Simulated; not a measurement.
# CH4MoO3: reading failed and doubtful runs

3 inputs were typed for CH4MoO3. Each is run as it stands; the log then has to tell whether the result can be used.

Computed with an electronic-structure code, Gaussian basis. Level: the settings change from run to run.

## (1) The geometry

The structure was relaxed beforehand with PBE0-D4 in a triple-zeta def2 set. Mo takes a core potential in def2 sets; no spin-orbit term is included.

SMILES `[CH3][Mo](=[O])(=[O])[OH]`, 9 atoms, charge 0, spin multiplicity 1.

Atoms are counted from 1 here; the program's logs count them from 0.

Bond lengths: C1–Mo2 2.100 Å, C1–H6 1.092 Å, C1–H7 1.093 Å, C1–H8 1.093 Å, Mo2–O3 1.676 Å, Mo2–O4 1.676 Å, Mo2–O5 1.867 Å, O5–H9 0.960 Å. Angles: Mo2–C1–H6 110.1°, Mo2–C1–H7 109.4°, Mo2–C1–H8 108.9°, H6–C1–H7 109.2°, H6–C1–H8 109.2°, H7–C1–H8 110.0°, C1–Mo2–O3 105.6°, C1–Mo2–O4 105.9°, C1–Mo2–O5 108.5°, O3–Mo2–O4 109.8°, O3–Mo2–O5 112.4°, O4–Mo2–O5 114.0°, Mo2–O5–H9 126.1°.

Coordinates:

```xyz
9
charge 0, multiplicity 1
C    -0.8402   -0.9344   -0.4989
Mo    0.6518    0.4900   -0.1047
O     0.7217    1.4604   -1.4695
O     2.0793   -0.3738    0.0522
O     0.1694    1.4457    1.4254
H    -0.5984   -1.4898   -1.4072
H    -0.9079   -1.6300    0.3416
H    -1.7947   -0.4192   -0.6352
H     0.6074    1.4049    2.2790
```

## (2) Attempt 1

Input file in.yaml:

```yaml
crystal:
  periodic: [false, false, false]
  atoms:
    - {symbol: C, position_ang: [-0.840160, -0.934378, -0.498861]}
    - {symbol: Mo, position_ang: [0.651816, 0.489956, -0.104697]}
    - {symbol: O, position_ang: [0.721679, 1.460400, -1.469457]}
    - {symbol: O, position_ang: [2.079340, -0.373847, 0.052211]}
    - {symbol: O, position_ang: [0.169440, 1.445730, 1.425420]}
    - {symbol: H, position_ang: [-0.598398, -1.489845, -1.407185]}
    - {symbol: H, position_ang: [-0.907944, -1.630009, 0.341631]}
    - {symbol: H, position_ang: [-1.794700, -0.419214, -0.635170]}
    - {symbol: H, position_ang: [0.607428, 1.404907, 2.279008]}
basis:
  gaussian: {orbitals: def2-SVPD}
hamiltonian: {xc: {name: CCSD(T)}}
accuracy: high
output: {forces: true}
```

On the command line:

```
$ dft run in.yaml --threads 4 --pin off --events-out ev --progress --plain --max-ram 10444MiB
```

The log of the run:

```text
Error: YAML parse error: error: line 15 column 19: hamiltonian.xc: no functional is named "CCSD(T)"; the names, which are not case-sensitive, are SVWN5, SPW92, PBE, PBE0, PBEsol, revPBE, revPBE0, RPBE, rPW86-PBE, HSE06, wPBEh, LC-wPBE, HISS, HF, BLYP, B3LYP, B3LYP5, BHLYP, CAM-B3LYP, r2SCAN, r2SCANh, r2SCAN0, r2SCAN50, B97, wB97, wB97X, wB97X-V, B97M-V, wB97M-V, B2PLYP, B2GP-PLYP, PBE0-DH, PBE-QIDH
  --> <input>:15:19
   |
13 | basis:
14 |   gaussian: {orbitals: def2-SVPD}
15 | hamiltonian: {xc: {name: CCSD(T)}}
   |                   ^ hamiltonian.xc: no functional is named "CCSD(T)"; the names, which are not case-sensitive, are SVWN5, SPW92, PBE, PBE0, PBEsol, revPBE, revPBE0, RPBE, rPW86-PBE, HSE06, wPBEh, LC-wPBE, HISS, HF, BLYP, B3LYP, B3LYP5, BHLYP, CAM-B3LYP, r2SCAN, r2SCANh, r2SCAN0, r2SCAN50, B97, wB97, wB97X, wB97X-V, B97M-V, wB97M-V, B2PLYP, B2GP-PLYP, PBE0-DH, PBE-QIDH
16 | accuracy: high
17 | output: {forces: true}
   |
```

Wall time 0.05 s (4 threads of Intel Xeon at 2.80GHz, shared host).

Diagnosis: Refused before any calculation. The method's name isn't one that the program takes here. To mend it, set xc to hf, put the coupled-cluster method under correlation, and drop any dispersion key.

## (3) Attempt 2

Input file in.yaml:

```yaml
crystal:
  periodic: [false, false, false]
  atoms:
    - {symbol: C, position_ang: [-0.810398, -0.845047, -0.447873]}
    - {symbol: Mo, position_ang: [0.743799, 0.528009, -0.082727]}
    - {symbol: O, position_ang: [0.741455, 1.501012, -1.492476]}
    - {symbol: O, position_ang: [2.111611, -0.404377, 0.214882]}
    - {symbol: O, position_ang: [0.266978, 1.531827, 1.411411]}
    - {symbol: H, position_ang: [-0.557775, -1.450491, -1.351712]}
    - {symbol: H, position_ang: [-0.888210, -1.624262, 0.235612]}
    - {symbol: H, position_ang: [-1.947200, -0.377399, -0.572007]}
    - {symbol: H, position_ang: [0.522278, 1.426568, 2.407075]}
basis:
  gaussian: {orbitals: def2-mTZVPP, fitting: {mean_field: def2-universal-jkfit}}
hamiltonian: {xc: {name: B2PLYP}}
accuracy: high
scf: {lower_state_search: full}
smearing: {width: 0.1}
output: {forces: true}
```

Same command.

The log of the run:

```text
Error: YAML parse error: error: line 18 column 1: unknown field `smearing`, expected one of crystal, accuracy, basis, kpoints, hamiltonian, magnetization, projection, total_charge, correlation, batch, efield, external_charges, scf, relax, neb, saddle, md, ramp, phonons, dielectric, real_time, elastic, magnetic_configurations, gw, evaluate, workflow, output, checkpoint, execution
  --> <input>:18:1
   |
16 | accuracy: high
17 | scf: {lower_state_search: full}
18 | smearing: {width: 0.1}
   | ^ unknown field `smearing`, expected one of crystal, accuracy, basis, kpoints, hamiltonian, magnetization, projection, total_charge, correlation, batch, efield, external_charges, scf, relax, neb, saddle, md, ramp, phonons, dielectric, real_time, elastic, magnetic_configurations, gw, evaluate, workflow, output, checkpoint, execution
19 | output: {forces: true}
   |
```

It took 0.05 s on 4 threads of Intel Xeon at 2.80GHz, shared host.

What is wrong: The program refused the input. The input holds a key that doesn't belong there. Its coordinates are also moved off the relaxed structure (shortest distance 1.03 Å, against 0.96 Å), and have to be restored too. To mend it, remove the key, or spell it as the input reference has it.

## (4) Attempt 3

Input file in.yaml:

```yaml
crystal:
  periodic: [false, false, false]
  atoms:
    - {symbol: C, position_ang: [-0.895461, -0.887034, -0.473791]}
    - {symbol: Mo, position_ang: [0.674936, 0.508763, -0.059544]}
    - {symbol: O, position_ang: [0.732220, 1.433587, -1.465480]}
    - {symbol: O, position_ang: [2.079073, -0.353080, 0.069812]}
    - {symbol: O, position_ang: [0.194878, 1.477491, 1.406179]}
    - {symbol: H, position_ang: [-0.537966, -1.497668, -1.410309]}
    - {symbol: H, position_ang: [-0.922126, -1.610425, 0.399290]}
    - {symbol: h, position_ang: [-1.848953, -0.415355, -0.636927]}
    - {symbol: H, position_ang: [0.566173, 1.460038, 2.262200]}
basis:
  gaussian: {orbitals: def2-mTZVPP, final_grid: {core_spheres: 5, valence_spheres: 4, degree: 11}}
hamiltonian: {xc: {name: PBE0-DH}, pseudopotentials: {relativity: none}}
output: {forces: true}
```

Same command.

The log of the run:

```text
Error: YAML parse error: error: line 11 column 16: `h` is not an element symbol (H … Og, case-exact)
  --> <input>:11:16
   |
 9 |     - {symbol: H, position_ang: [-0.537966, -1.497668, -1.410309]}
10 |     - {symbol: H, position_ang: [-0.922126, -1.610425, 0.399290]}
11 |     - {symbol: h, position_ang: [-1.848953, -0.415355, -0.636927]}
   |                ^ `h` is not an element symbol (H … Og, case-exact)
12 |     - {symbol: H, position_ang: [0.566173, 1.460038, 2.262200]}
13 | basis:
   |
```

Run time: 0.05 s. Hardware: 4 threads of Intel Xeon at 2.80GHz, shared host.

**Diagnosis.** The program refused the input. An element symbol is wrong. Its coordinates are also moved off the relaxed structure (shortest distance 0.93 Å, against 0.96 Å), and have to be restored too. Cure: correct the symbol.

## (5) Summary

```tsv
attempt	level	ended	cause	time
1	CCSD(T)/def2-SVPD	refused	the method's name isn't one that the program takes here	0.05 s
2	B2PLYP/def2-mTZVPP	refused	the input holds a key that doesn't belong there	0.05 s
3	PBE0-DH/def2-mTZVPP	refused	an element symbol is wrong	0.05 s
```

3 refused. A refusal costs next to no computing time.
